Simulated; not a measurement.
# AlAuC4N4: from a guess to a relaxed structure, part 2 of 3

Where does this trial cell of AlAuC4N4 go when cell and atoms are let free?

DFT PBE, scalar-relativistic, plane waves, PAW.

### 3 A loose first relaxation

Edit input.yaml of step 2 so:

```diff
@@ -29 +29,6 @@
   eigenvalues: true
+relax:
+  adjacent_minimum: "off"
+  f_tol: 0.04
+  max_steps: 70
+  cell: { stress_tol: 0.4 }
```

Run with:

```bash
$ dft run input.yaml --threads 1 --pin off --max-ram 2560MiB --backend cpu --events-out ev --progress --plain --runs-dir out
```

The log of the run:

```text
Warning: RAYON_NUM_THREADS=1 ignored (pool sized by the plan → 1); use --threads N
Engine: dft, x86_64-unknown-linux-gnu
[... 6 set-up lines as earlier in the session ...]
  parameter kappa = 0.804
  parameter beta = 0.06672455060314922
  exchange = pbe_x(kappa = kappa, mu = beta*pi^2/3)
  correlation = pbe_c(beta = beta)
Crystal: 10 atoms, lattice volume = 198.223 Å³
Basis set: ecut = 420 eV, 3887 PW (Γ), exchange–correlation on 80×80×80 points (8 copies of the dense FFT grid, shifted against one another)
Bands: 39, of which v1, the nominal top of the filled ones, is band 29 counted from 1 (28 counted from 0)
Symmetry: 24 space group operations
Space group: P-43m (ITA 215), of the structure as read, at distance tolerance 5.8e-5 Å
k-points: 10 of 64 (time reversal used)
Non-local potential: Al, projectors of the file, l = 0: 2, l = 1: 2, l = 2: 1
Non-local potential: C, projectors of the file, l = 0: 2, l = 1: 2, l = 2: 1
Non-local potential: Au, projectors of the file, l = 0: 3, l = 1: 2, l = 2: 2, l = 3: 1
Non-local potential: N, projectors of the file, l = 0: 2, l = 1: 2, l = 2: 1
PAW form: soft (Blöchl's): semilocal exchange-correlation on the pseudo side does not see the compensation charge
PAW one-centre angular grid: Al, 110 points (default); XC on 64 Gauss nodes
PAW one-centre angular grid: C, 110 points (default); XC on 64 Gauss nodes
PAW one-centre angular grid: Au, 590 points (default); XC on 64 Gauss nodes
PAW one-centre angular grid: N, 110 points (default); XC on 64 Gauss nodes
Initial density: superposition of atomic densities (neutral atoms: chi_scale 0, normalization atom), corrected by the library's trained network
Initial wavefunctions: pseudopotential atomic-orbital guess
Functional: x = pbe(κ = 0.804, μ = 0.2195149727645171), c = pbe(β = 0.06672455060314922)
SCF iter   1: F=—  HF=-16223.651101 eV  |F-HF|=—  |Δ(HF+E_count)|=         —  Δρ=6.36e-3  dr2=7.41e-2  ethr=1.77e-3  ⟨swp⟩=6.9  Hψ=1795  notcnv=0
preconditioner: auto → Resta (q_TF=auto, 2.223 Å⁻¹)  ε∞=3.5  [insulator: Δε(μ)=4.165 eV  Ē_g=11.803 eV  σ=0.100 eV  W_gap=1.00  n_scr=32 (ndim 8)  ℏωp=18.6 eV  f_vac=0.288  D(μ)=0.00/eV (n_scr^D=0)  ε∞_Penn≈3.5]
SCF iter   2: F=—  HF=-16223.649599 eV  |F-HF|=—  |Δ(HF+E_count)|=   1.50e-3  Δρ=2.75e-3  dr2=1.93e-2  ethr=1.28e-4  ⟨swp⟩=2.3  Hψ=662  notcnv=0
SCF iter   3: F=—  HF=-16223.650809 eV  |F-HF|=—  |Δ(HF+E_count)|=   1.21e-3  Δρ=1.76e-3  dr2=5.99e-3  ethr=3.33e-5  ⟨swp⟩=2.5  Hψ=602  notcnv=0
SCF iter   4: F=—  HF=-16223.651711 eV  |F-HF|=—  |Δ(HF+E_count)|=   9.02e-4  Δρ=3.73e-4  dr2=5.04e-4  ethr=1.03e-5  ⟨swp⟩=2.0  Hψ=592  notcnv=0
SCF iter   5: F=—  HF=-16223.651926 eV  |F-HF|=—  |Δ(HF+E_count)|=   2.15e-4  Δρ=1.43e-4  dr2=4.11e-5  ethr=8.68e-7  ⟨swp⟩=2.0  Hψ=569  notcnv=0
SCF iter   6: F=—  HF=-16223.652008 eV  |F-HF|=—  |Δ(HF+E_count)|=   8.24e-5  Δρ=1.02e-4  dr2=2.72e-5  ethr=7.09e-8  ⟨swp⟩=2.0  Hψ=628  notcnv=0  defer=2
SCF iter   7: F=—  HF=-16223.652006 eV  |F-HF|=—  |Δ(HF+E_count)|=   2.78e-6  Δρ=1.62e-5  dr2=5.41e-7  ethr=4.69e-8  ⟨swp⟩=2.5  Hψ=577  notcnv=0  defer=2
SCF iter   8: F=-16223.652006 eV  HF=-16223.652006 eV  |F-HF|=9.52e-9  |Δ(HF+E_count)|=   7.10e-7  Δρ=4.45e-6  dr2=4.46e-8  ethr=1.72e-10  ⟨swp⟩=10.7  Hψ=1861  notcnv=0
SCF 1 converged in 8 iterations: F = -16223.652006 eV  dr2 = 4.46e-8
relax step   1: F+E_penalty+E_count = -16223.65200639 eV  Δ(F+E_penalty+E_count) = +0.000e0 eV  max|allowed force component| = 1.486e0 eV/Å  Δτ_max = 0.0000 Å  P = +3.035 GPa  Ω = 198.223 Å³  (8 SCF iters, dr2 threshold 1.00e-7 eV, accepted)
Crystal: 10 atoms, lattice volume = 201.654 Å³
Basis set: ecut = 420 eV, 3911 PW (Γ), exchange–correlation on 80×80×80 points (8 copies of the dense FFT grid, shifted against one another)
Initial density: handed on by an earlier stage of this run
Initial wavefunctions: those handed on with the density
iter 1 solved again at ethr=1.98e-3 eV; its pass at ethr=3.10e-3 eV (dr2=1.15e0 eV) is discarded
SCF iter   1: F=—  HF=-16225.043272 eV  |F-HF|=—  |Δ(HF+E_count)|=         —  Δρ=2.80e-2  dr2=1.16e0  ethr=1.98e-3  ⟨swp⟩=1.0  Hψ=2152  notcnv=0
preconditioner: auto → Resta (q_TF=auto, 2.217 Å⁻¹)  ε∞=3.5  [insulator: Δε(μ)=4.272 eV  Ē_g=11.696 eV  σ=0.100 eV  W_gap=1.00  n_scr=32 (ndim 8)  ℏωp=18.5 eV  f_vac=0.285  D(μ)=0.00/eV (n_scr^D=0)  ε∞_Penn≈3.5]
SCF iter   2: F=—  HF=-16224.821966 eV  |F-HF|=—  |Δ(HF+E_count)|=   2.21e-1  Δρ=1.22e-2  dr2=1.67e-1  ethr=1.98e-3  ⟨swp⟩=2.7  Hψ=787  notcnv=0
SCF iter   3: F=—  HF=-16224.796516 eV  |F-HF|=—  |Δ(HF+E_count)|=   2.55e-2  Δρ=6.42e-3  dr2=2.87e-2  ethr=2.88e-4  ⟨swp⟩=2.8  Hψ=728  notcnv=0  defer=5
SCF iter   4: F=—  HF=-16224.795546 eV  |F-HF|=—  |Δ(HF+E_count)|=   9.69e-4  Δρ=2.61e-3  dr2=1.40e-2  ethr=4.95e-5  ⟨swp⟩=2.2  Hψ=655  notcnv=0  defer=5
SCF iter   5: F=—  HF=-16224.793225 eV  |F-HF|=—  |Δ(HF+E_count)|=   2.32e-3  Δρ=4.58e-4  dr2=3.45e-4  ethr=2.42e-5  ⟨swp⟩=2.3  Hψ=515  notcnv=0  defer=5
SCF iter   6: F=—  HF=-16224.793408 eV  |F-HF|=—  |Δ(HF+E_count)|=   1.83e-4  Δρ=9.93e-5  dr2=2.63e-5  ethr=5.94e-7  ⟨swp⟩=2.7  Hψ=602  notcnv=0  defer=5
SCF iter   7: F=—  HF=-16224.793418 eV  |F-HF|=—  |Δ(HF+E_count)|=   9.25e-6  Δρ=2.65e-5  dr2=2.60e-6  ethr=4.54e-8  ⟨swp⟩=2.5  Hψ=581  notcnv=0  defer=5
SCF iter   8: F=-16224.793419 eV  HF=-16224.793419 eV  |F-HF|=1.14e-7  |Δ(HF+E_count)|=   1.27e-6  Δρ=5.63e-6  dr2=8.63e-8  ethr=1.72e-9  ⟨swp⟩=10.8  Hψ=1733  notcnv=0
SCF 2 converged in 8 iterations: F = -16224.793419 eV  dr2 = 8.63e-8
relax step   2: F+E_penalty+E_count = -16224.79341892 eV  Δ(F+E_penalty+E_count) = -1.141e0 eV  max|allowed force component| = 5.639e-1 eV/Å  Δτ_max = 0.0901 Å  P = +0.053 GPa  Ω = 201.654 Å³  energy of the carried Pulay correction = -6.377e-3 eV  (8 SCF iters, dr2 threshold 1.00e-6 eV, accepted)
Crystal: 10 atoms, lattice volume = 200.701 Å³
iter 1 solved again at ethr=5.46e-4 eV; its pass at ethr=3.10e-3 eV (dr2=3.17e-1 eV) is discarded
SCF iter   1: F=—  HF=-16225.016133 eV  |F-HF|=—  |Δ(HF+E_count)|=         —  Δρ=1.50e-2  dr2=3.31e-1  ethr=5.46e-4  ⟨swp⟩=1.0  Hψ=1813  notcnv=0
preconditioner: auto → Resta (q_TF=auto, 2.218 Å⁻¹)  ε∞=3.5  [insulator: Δε(μ)=4.151 eV  Ē_g=11.631 eV  σ=0.100 eV  W_gap=1.00  n_scr=32 (ndim 8)  ℏωp=18.5 eV  f_vac=0.281  D(μ)=0.00/eV (n_scr^D=0)  ε∞_Penn≈3.5]
SCF iter   2: F=—  HF=-16224.959100 eV  |F-HF|=—  |Δ(HF+E_count)|=   5.70e-2  Δρ=6.94e-3  dr2=6.19e-2  ethr=5.46e-4  ⟨swp⟩=2.5  Hψ=745  notcnv=0
SCF iter   3: F=—  HF=-16224.949396 eV  |F-HF|=—  |Δ(HF+E_count)|=   9.70e-3  Δρ=3.57e-3  dr2=9.43e-3  ethr=1.07e-4  ⟨swp⟩=2.4  Hψ=648  notcnv=0
SCF iter   4: F=—  HF=-16224.948504 eV  |F-HF|=—  |Δ(HF+E_count)|=   8.93e-4  Δρ=1.23e-3  dr2=3.19e-3  ethr=1.63e-5  ⟨swp⟩=2.9  Hψ=752  notcnv=0
SCF iter   5: F=—  HF=-16224.947920 eV  |F-HF|=—  |Δ(HF+E_count)|=   5.84e-4  Δρ=1.98e-4  dr2=9.24e-5  ethr=5.50e-6  ⟨swp⟩=2.6  Hψ=587  notcnv=0
SCF iter   6: F=—  HF=-16224.947952 eV  |F-HF|=—  |Δ(HF+E_count)|=   3.18e-5  Δρ=4.12e-5  dr2=4.28e-6  ethr=1.59e-7  ⟨swp⟩=2.6  Hψ=595  notcnv=0
SCF iter   7: F=-16224.947954 eV  HF=-16224.947954 eV  |F-HF|=2.16e-7  |Δ(HF+E_count)|=   1.72e-6  Δρ=9.02e-6  dr2=2.94e-7  ethr=1.72e-9  ⟨swp⟩=8.7  Hψ=1761  notcnv=0
SCF 3 converged in 7 iterations: F = -16224.947954 eV  dr2 = 2.94e-7
relax step   3: F+E_penalty+E_count = -16224.94795396 eV  Δ(F+E_penalty+E_count) = -1.545e-1 eV  max|allowed force component| = 1.562e-1 eV/Å  Δτ_max = 0.0468 Å  P = +0.814 GPa  Ω = 200.701 Å³  energy of the carried Pulay correction = -4.618e-3 eV  (7 SCF iters, dr2 threshold 1.00e-6 eV, accepted)
Crystal: 10 atoms, lattice volume = 201.696 Å³
iter 1 solved again at ethr=2.44e-5 eV; its pass at ethr=3.10e-3 eV (dr2=1.41e-2 eV) is discarded
SCF iter   1: F=—  HF=-16224.945763 eV  |F-HF|=—  |Δ(HF+E_count)|=         —  Δρ=2.65e-3  dr2=1.71e-2  ethr=2.44e-5  ⟨swp⟩=2.2  Hψ=1594  notcnv=0
preconditioner: auto → Resta (q_TF=auto, 2.217 Å⁻¹)  ε∞=3.5  [insulator: Δε(μ)=4.176 eV  Ē_g=11.634 eV  σ=0.100 eV  W_gap=1.00  n_scr=32 (ndim 8)  ℏωp=18.5 eV  f_vac=0.284  D(μ)=0.00/eV (n_scr^D=0)  ε∞_Penn≈3.5]
SCF iter   2: F=—  HF=-16224.942256 eV  |F-HF|=—  |Δ(HF+E_count)|=   3.51e-3  Δρ=1.30e-3  dr2=2.25e-3  ethr=2.44e-5  ⟨swp⟩=2.2  Hψ=600  notcnv=0
SCF iter   3: F=—  HF=-16224.941821 eV  |F-HF|=—  |Δ(HF+E_count)|=   4.35e-4  Δρ=5.27e-4  dr2=5.37e-4  ethr=3.88e-6  ⟨swp⟩=2.0  Hψ=639  notcnv=0
SCF iter   4: F=—  HF=-16224.941741 eV  |F-HF|=—  |Δ(HF+E_count)|=   7.95e-5  Δρ=1.36e-4  dr2=2.18e-5  ethr=9.26e-7  ⟨swp⟩=2.0  Hψ=640  notcnv=0
SCF iter   5: F=—  HF=-16224.941742 eV  |F-HF|=—  |Δ(HF+E_count)|=   5.37e-7  Δρ=4.04e-5  dr2=4.71e-6  ethr=3.76e-8  ⟨swp⟩=2.0  Hψ=567  notcnv=0
SCF iter   6: F=-16224.941742 eV  HF=-16224.941742 eV  |F-HF|=2.86e-7  |Δ(HF+E_count)|=   9.25e-8  Δρ=1.50e-5  dr2=5.99e-7  ethr=1.72e-9  ⟨swp⟩=4.6  Hψ=1882  notcnv=0
SCF 4 converged in 6 iterations: F = -16224.941742 eV  dr2 = 5.99e-7
relax step   4: F+E_penalty+E_count = -16224.94174218 eV  Δ(F+E_penalty+E_count) = +6.212e-3 eV  max|allowed force component| = 4.861e-1 eV/Å  Δτ_max = 0.0077 Å  P = +1.470 GPa  Ω = 201.696 Å³  energy of the carried Pulay correction = -6.455e-3 eV  (6 SCF iters, dr2 threshold 1.00e-6 eV, rejected (line search))
Crystal: 10 atoms, lattice volume = 201.255 Å³
iter 1 solved again at ethr=1.46e-5 eV; its pass at ethr=3.10e-3 eV (dr2=8.44e-3 eV) is discarded
SCF iter   1: F=—  HF=-16224.953965 eV  |F-HF|=—  |Δ(HF+E_count)|=         —  Δρ=2.10e-3  dr2=9.98e-3  ethr=1.46e-5  ⟨swp⟩=2.3  Hψ=1587  notcnv=0
preconditioner: auto → Resta (q_TF=auto, 2.217 Å⁻¹)  ε∞=3.6  [insulator: Δε(μ)=4.086 eV  Ē_g=11.564 eV  σ=0.100 eV  W_gap=1.00  n_scr=32 (ndim 8)  ℏωp=18.5 eV  f_vac=0.284  D(μ)=0.00/eV (n_scr^D=0)  ε∞_Penn≈3.6]
SCF iter   2: F=—  HF=-16224.951700 eV  |F-HF|=—  |Δ(HF+E_count)|=   2.26e-3  Δρ=9.51e-4  dr2=1.19e-3  ethr=1.46e-5  ⟨swp⟩=2.3  Hψ=617  notcnv=0
SCF iter   3: F=—  HF=-16224.951459 eV  |F-HF|=—  |Δ(HF+E_count)|=   2.41e-4  Δρ=4.00e-4  dr2=3.49e-4  ethr=2.06e-6  ⟨swp⟩=2.0  Hψ=637  notcnv=0
SCF iter   4: F=—  HF=-16224.951398 eV  |F-HF|=—  |Δ(HF+E_count)|=   6.10e-5  Δρ=1.06e-4  dr2=1.25e-5  ethr=6.02e-7  ⟨swp⟩=2.0  Hψ=640  notcnv=0
SCF iter   5: F=—  HF=-16224.951419 eV  |F-HF|=—  |Δ(HF+E_count)|=   2.11e-5  Δρ=2.77e-5  dr2=2.18e-6  ethr=2.15e-8  ⟨swp⟩=2.3  Hψ=589  notcnv=0
SCF iter   6: F=—  HF=-16224.951426 eV  |F-HF|=—  |Δ(HF+E_count)|=   6.43e-6  Δρ=1.11e-5  dr2=3.35e-7  ethr=3.77e-9  ⟨swp⟩=2.6  Hψ=628  notcnv=0
SCF iter   7: F=—  HF=-16224.951426 eV  |F-HF|=—  |Δ(HF+E_count)|=   1.33e-7  Δρ=2.98e-6  dr2=2.26e-8  ethr=5.77e-10  ⟨swp⟩=2.3  Hψ=604  notcnv=0
SCF iter   8: F=-16224.951426 eV  HF=-16224.951426 eV  |F-HF|=1.11e-9  |Δ(HF+E_count)|=   2.09e-8  Δρ=4.83e-7  dr2=7.09e-10  ethr=1.10e-11  ⟨swp⟩=5.3  Hψ=1377  notcnv=0
SCF 5 converged in 8 iterations: F = -16224.951426 eV  dr2 = 7.09e-10
relax step   5: F+E_penalty+E_count = -16224.95142575 eV  Δ(F+E_penalty+E_count) = -3.472e-3 eV  max|allowed force component| = 4.091e-2 eV/Å  Δτ_max = 0.0022 Å  P = +0.816 GPa  Ω = 201.255 Å³  energy of the carried Pulay correction = -5.641e-3 eV  (8 SCF iters, accepted)
Crystal: 10 atoms, lattice volume = 203.592 Å³
iter 1 solved again at ethr=1.81e-5 eV; its pass at ethr=3.10e-3 eV (dr2=1.05e-2 eV) is discarded
SCF iter   1: F=—  HF=-16224.957514 eV  |F-HF|=—  |Δ(HF+E_count)|=         —  Δρ=2.07e-3  dr2=1.26e-2  ethr=1.81e-5  ⟨swp⟩=2.0  Hψ=1725  notcnv=0
preconditioner: auto → Resta (q_TF=auto, 2.213 Å⁻¹)  ε∞=3.5  [insulator: Δε(μ)=4.149 eV  Ē_g=11.532 eV  σ=0.100 eV  W_gap=1.00  n_scr=32 (ndim 8)  ℏωp=18.4 eV  f_vac=0.288  D(μ)=0.00/eV (n_scr^D=0)  ε∞_Penn≈3.5]
SCF iter   2: F=—  HF=-16224.955224 eV  |F-HF|=—  |Δ(HF+E_count)|=   2.29e-3  Δρ=1.14e-3  dr2=2.33e-3  ethr=1.81e-5  ⟨swp⟩=2.0  Hψ=560  notcnv=0
SCF iter   3: F=—  HF=-16224.954793 eV  |F-HF|=—  |Δ(HF+E_count)|=   4.31e-4  Δρ=4.84e-4  dr2=3.41e-4  ethr=4.02e-6  ⟨swp⟩=2.8  Hψ=653  notcnv=0
SCF iter   4: F=—  HF=-16224.954730 eV  |F-HF|=—  |Δ(HF+E_count)|=   6.37e-5  Δρ=1.93e-4  dr2=6.10e-5  ethr=5.87e-7  ⟨swp⟩=2.3  Hψ=683  notcnv=0
SCF iter   5: F=—  HF=-16224.954720 eV  |F-HF|=—  |Δ(HF+E_count)|=   9.92e-6  Δρ=4.22e-5  dr2=5.31e-6  ethr=1.05e-7  ⟨swp⟩=2.0  Hψ=571  notcnv=0
SCF iter   6: F=-16224.954721 eV  HF=-16224.954721 eV  |F-HF|=3.92e-7  |Δ(HF+E_count)|=   1.41e-6  Δρ=1.28e-5  dr2=5.09e-7  ethr=1.72e-9  ⟨swp⟩=7.5  Hψ=1785  notcnv=0
SCF 6 converged in 6 iterations: F = -16224.954721 eV  dr2 = 5.09e-7
relax step   6: F+E_penalty+E_count = -16224.95472141 eV  Δ(F+E_penalty+E_count) = -3.296e-3 eV  max|allowed force component| = 3.932e-2 eV/Å  Δτ_max = 0.0055 Å  P = +0.173 GPa  Ω = 203.592 Å³  energy of the carried Pulay correction = -9.932e-3 eV  (6 SCF iters, dr2 threshold 1.00e-6 eV, accepted)
Initial wavefunctions: pseudopotential atomic-orbital guess (no wavefunctions were taken with the density)
iter 1 solved again at ethr=8.00e-7 eV; its pass at ethr=3.10e-3 eV (dr2=4.64e-4 eV) is discarded
SCF iter   1: F=—  HF=-16224.964997 eV  |F-HF|=—  |Δ(HF+E_count)|=         —  Δρ=1.57e-4  dr2=6.10e-6  ethr=8.00e-7  ⟨swp⟩=3.0  Hψ=2800  notcnv=0
preconditioner: auto → Resta (q_TF=auto, 2.213 Å⁻¹)  ε∞=3.5  [insulator: Δε(μ)=4.105 eV  Ē_g=11.530 eV  σ=0.100 eV  W_gap=1.00  n_scr=32 (ndim 8)  ℏωp=18.4 eV  f_vac=0.286  D(μ)=0.00/eV (n_scr^D=0)  ε∞_Penn≈3.5]
SCF iter   2: F=—  HF=-16224.965891 eV  |F-HF|=—  |Δ(HF+E_count)|=   8.95e-4  Δρ=7.93e-5  dr2=1.60e-6  ethr=1.05e-8  ⟨swp⟩=2.0  Hψ=668  notcnv=0
SCF iter   3: F=—  HF=-16224.966197 eV  |F-HF|=—  |Δ(HF+E_count)|=   3.06e-4  Δρ=2.34e-5  dr2=9.00e-7  ethr=2.75e-9  ⟨swp⟩=2.0  Hψ=632  notcnv=0
SCF iter   4: F=—  HF=-16224.966210 eV  |F-HF|=—  |Δ(HF+E_count)|=   1.23e-5  Δρ=5.64e-6  dr2=4.96e-8  ethr=1.55e-9  ⟨swp⟩=3.0  Hψ=640  notcnv=0
SCF iter   5: F=—  HF=-16224.966210 eV  |F-HF|=—  |Δ(HF+E_count)|=   4.07e-7  Δρ=1.44e-6  dr2=6.42e-9  ethr=8.55e-11  ⟨swp⟩=2.8  Hψ=675  notcnv=0
SCF iter   6: F=-16224.966210 eV  HF=-16224.966210 eV  |F-HF|=1.82e-9  |Δ(HF+E_count)|=   3.02e-8  Δρ=1.28e-6  dr2=4.35e-9  ethr=1.10e-11  ⟨swp⟩=5.2  Hψ=1310  notcnv=0
SCF 7 converged in 6 iterations: F = -16224.966210 eV  dr2 = 4.35e-9
relax step   7: F+E_penalty+E_count = -16224.96621003 eV  Δ(F+E_penalty+E_count) = -1.149e-2 eV  max|allowed force component| = 3.844e-2 eV/Å  Δτ_max = 0.0000 Å  P = +0.256 GPa  Ω = 203.592 Å³  stress off target by 2.56e-1 GPa  SCF on the basis re-selected at this cell (its energy is not comparable with the rows above)  (6 SCF iters)
basis re-selected at this cell: Δ(F+E_penalty+E_count) = -1.149e-2 eV, ΔP = +0.083 GPa vs the last step (what re-selecting the basis moved, of the pressure what is left beyond the Pulay correction that the steps carried, after the strain that the cell walked since its last selection, with what the two solves' SCF thresholds leave and, on support functions, any second-order correction that the steps lacked; it is no measure of the basis error at this ecutwfc). This SCF's stress stands 2.56e-1 GPa from its target on what of the cell is left free (relax.cell.stress_tol is 4.00e-1 GPa) and its largest allowed force component is 3.84e-2 eV/Å (relax.f_tol is 4.00e-2 eV/Å): within both
SCF converged after 6 iterations
Free energy (F): -16224.966210 eV
Harris-Foulkes:  -16224.966210 eV  (|F-HF|=1.82e-9)
Internal energy: -16224.966210 eV  (E = F + TS)
E sigma→0 (E₀):  -16224.966210 eV
Fermi energy:    2.717978 eV
--- Per-component energies (eV) ---
  E_band       = -810.823086
  E_kinetic    = 1480.928546
  E_local      = -6339.729232  (includes V_loc(G=0)·N_el)
  E_nonlocal   = 382.700588
  E_hartree    = 2479.295269
  E_xc         = -686.393557
  E_vxc        = -828.052053  (∫ρ·V_xc dr)
  E_paw        = -11078.851336  (= ΣΔE_a)
  E_vpaw       = -465.267626  (= ΣTr[D̂ρ^β])
  E_aug_tail   = 0.001836  (compensation charges beyond the density's cutoff)
  E_ewald      = -2462.918325
  E_smearing   = -0.000000  (= −TS)
  E_closure    = -0.000000  (closes the sum)
  Σ components = -16224.966210   (vs F -16224.966210, Δ=0.00e0)
--- Forces (eV/Å), atoms counted from 1 ---
  atom   1  Al    -0.00000000    -0.00000000    -0.00000000
  atom   2  C     -0.02444756    -0.02444756    -0.02444756
  atom   3  C     -0.02444756     0.02444756     0.02444756
  atom   4  C      0.02444756    -0.02444756     0.02444756
  atom   5  C      0.02444756     0.02444756    -0.02444756
  atom   6  Au    -0.00000000    -0.00000000    -0.00000000
  atom   7  N      0.03844242     0.03844242     0.03844242
  atom   8  N      0.03844242    -0.03844242    -0.03844242
  atom   9  N     -0.03844242     0.03844242    -0.03844242
  atom  10  N     -0.03844242    -0.03844242     0.03844242
  max |Σ_I F_I| component: 4.16e-17 eV/Å
--- Stress (GPa, compression-positive) ---
        0.256004       0.000000       0.000000
        0.000000       0.256004      -0.000000
        0.000000      -0.000000       0.256004
  P = ⅓ Tr σ = 0.2560 GPa (2.560 kbar)
--- Band table (eV; the first three rows and the last of 10) ---
  k-point 0: bands = ["-103.6776", "-55.0973", "-55.0973", "-55.0973", "-16.6484", "-16.4193", "-16.4193", "-16.4193", "-8.4818", "-6.5705", "-6.5705", "-6.5705", "-5.4467", "-4.4616", "-4.4616", "-4.4616", "-3.5088", "-3.5088", "-2.5541", "-2.5541", "-2.5541", "-2.3310", "-2.3310", "-2.3310", "-1.5824", "-1.5824", "0.3410", "0.3410", "0.3410", "4.9515", "4.9515", "4.9515", "5.5350", "5.5350", "6.4195", "6.4195", "6.4195", "6.5189", "8.4408"]
  k-point 1: bands = ["-103.6776", "-55.0973", "-55.0973", "-55.0973", "-16.6348", "-16.4337", "-16.4192", "-16.4192", "-8.4385", "-6.7577", "-6.5749", "-6.5749", "-5.1944", "-4.5464", "-4.4437", "-4.4437", "-3.4269", "-3.4099", "-2.7110", "-2.5962", "-2.5962", "-2.5907", "-2.3648", "-2.3648", "-1.5783", "-1.4086", "0.3759", "0.4935", "0.4935", "4.8698", "4.8698", "5.0203", "5.4551", "5.5398", "6.2962", "6.2962", "6.3548", "6.8935", "8.5925"]
  k-point 2: bands = ["-103.6776", "-55.0973", "-55.0973", "-55.0973", "-16.6188", "-16.4504", "-16.4190", "-16.4190", "-8.3903", "-6.9148", "-6.5792", "-6.5792", "-4.8319", "-4.7756", "-4.4253", "-4.4253", "-3.2653", "-3.2377", "-2.9508", "-2.8760", "-2.6425", "-2.6425", "-2.3904", "-2.3904", "-1.5686", "-1.2824", "0.4076", "0.6490", "0.6490", "4.7706", "4.7706", "5.2331", "5.2356", "5.5458", "6.1919", "6.1919", "6.2911", "7.8108", "7.8914"]
  k-point 9: bands = ["-103.6776", "-55.0973", "-55.0973", "-55.0973", "-16.5983", "-16.4349", "-16.4349", "-16.4349", "-8.5168", "-6.5766", "-6.5766", "-6.5766", "-5.3190", "-4.5183", "-4.5183", "-4.5183", "-3.1465", "-3.1465", "-3.0053", "-3.0053", "-3.0053", "-2.2042", "-2.2042", "-2.2042", "-1.5060", "-1.5060", "0.4408", "0.4408", "0.4408", "5.2092", "5.2092", "5.2092", "5.6813", "5.6813", "6.3494", "6.3494", "6.3494", "7.8999", "8.4771"]
--- Relaxed structure (6 steps of the walk, 5 accepted, 1 SCFs on fresh bases) ---
  F+E_penalty+E_count = -16224.96621003 eV   max|allowed force component| = 3.844e-2 eV/Å   (the final SCF, on the basis selected at the relaxed cell)
  cell:  # Å, volume = 203.5924 Å³
    - [5.882841642912437, 3.224929568335918e-33, 1.7413616580501256e-33]
    - [4.5249322807973014e-33, 5.882841642912437, 7.061743129419864e-33]
    - [1.7413616580501256e-33, 7.318533788671495e-33, 5.882841642912437]
  atoms:
    - { symbol: Al, position: [0.5, 0.5, 0.5] }
    - { symbol: C, position: [0.20412764074208267, 0.20412764074208267, 0.20412764074208267] }
    - { symbol: C, position: [0.20412764074208267, 0.7958723592579177, 0.7958723592579177] }
    - { symbol: C, position: [0.7958723592579177, 0.20412764074208267, 0.7958723592579177] }
    - { symbol: C, position: [0.7958723592579177, 0.7958723592579177, 0.20412764074208267] }
    - { symbol: Au, position: [3.705022573073276e-19, -7.01955343204593e-20, -3.0635004713366093e-19] }
    - { symbol: N, position: [0.3192656765217527, 0.3192656765217527, 0.3192656765217527] }
    - { symbol: N, position: [0.3192656765217527, 0.6807343234782474, 0.6807343234782474] }
    - { symbol: N, position: [0.6807343234782474, 0.3192656765217527, 0.6807343234782474] }
    - { symbol: N, position: [0.6807343234782474, 0.6807343234782474, 0.3192656765217527] }
```

It took 1.8 min on 1 thread of Intel Xeon at 2.50GHz (Skylake/Cascade Lake), shared host; peak memory 0.43 GiB.

The steps of the relaxation:

| step | E - E(step 1) (eV/cell) | largest force component (eV/Å) | pressure (GPa) | volume (Å³) |
| --- | --- | --- | --- | --- |
| 1 | 0.0000 | 1.4860 | 3.03 | 198.22 |
| 2 | -1.1414 | 0.5639 | 0.05 | 201.65 |
| 3 | -1.2959 | 0.1562 | 0.81 | 200.70 |
| 4 | -1.2897 | 0.4861 | 1.47 | 201.70 |
| 5 | -1.2994 | 0.0409 | 0.82 | 201.25 |
| 6 | -1.3027 | 0.0393 | 0.17 | 203.59 |
| 7 | -1.3142 | 0.0384 | 0.26 | 203.59 |

Step 1 is the start. Step 7 repeats the geometry before it on a plane-wave basis chosen anew for that cell, so its energy need not be comparable with the rows above. Step 4 was tried and not accepted.

|  | before | after | change |
| --- | --- | --- | --- |
| a (Å) | 5.831 | 5.883 | +0.9 % |
| b (Å) | 5.831 | 5.883 | +0.9 % |
| c (Å) | 5.831 | 5.883 | +0.9 % |
| volume (Å³/atom) | 19.82 | 20.36 | +2.7 % |
| shortest distance (Å) | 1.170 | 1.173 | +0.3 % |
| space group (0.01 Å) | P-43m | P-43m | same |

Forces and stress were held to the start's 24 operations: a distortion of lower symmetry was not tested.

(Continued in part 3 of 3.)
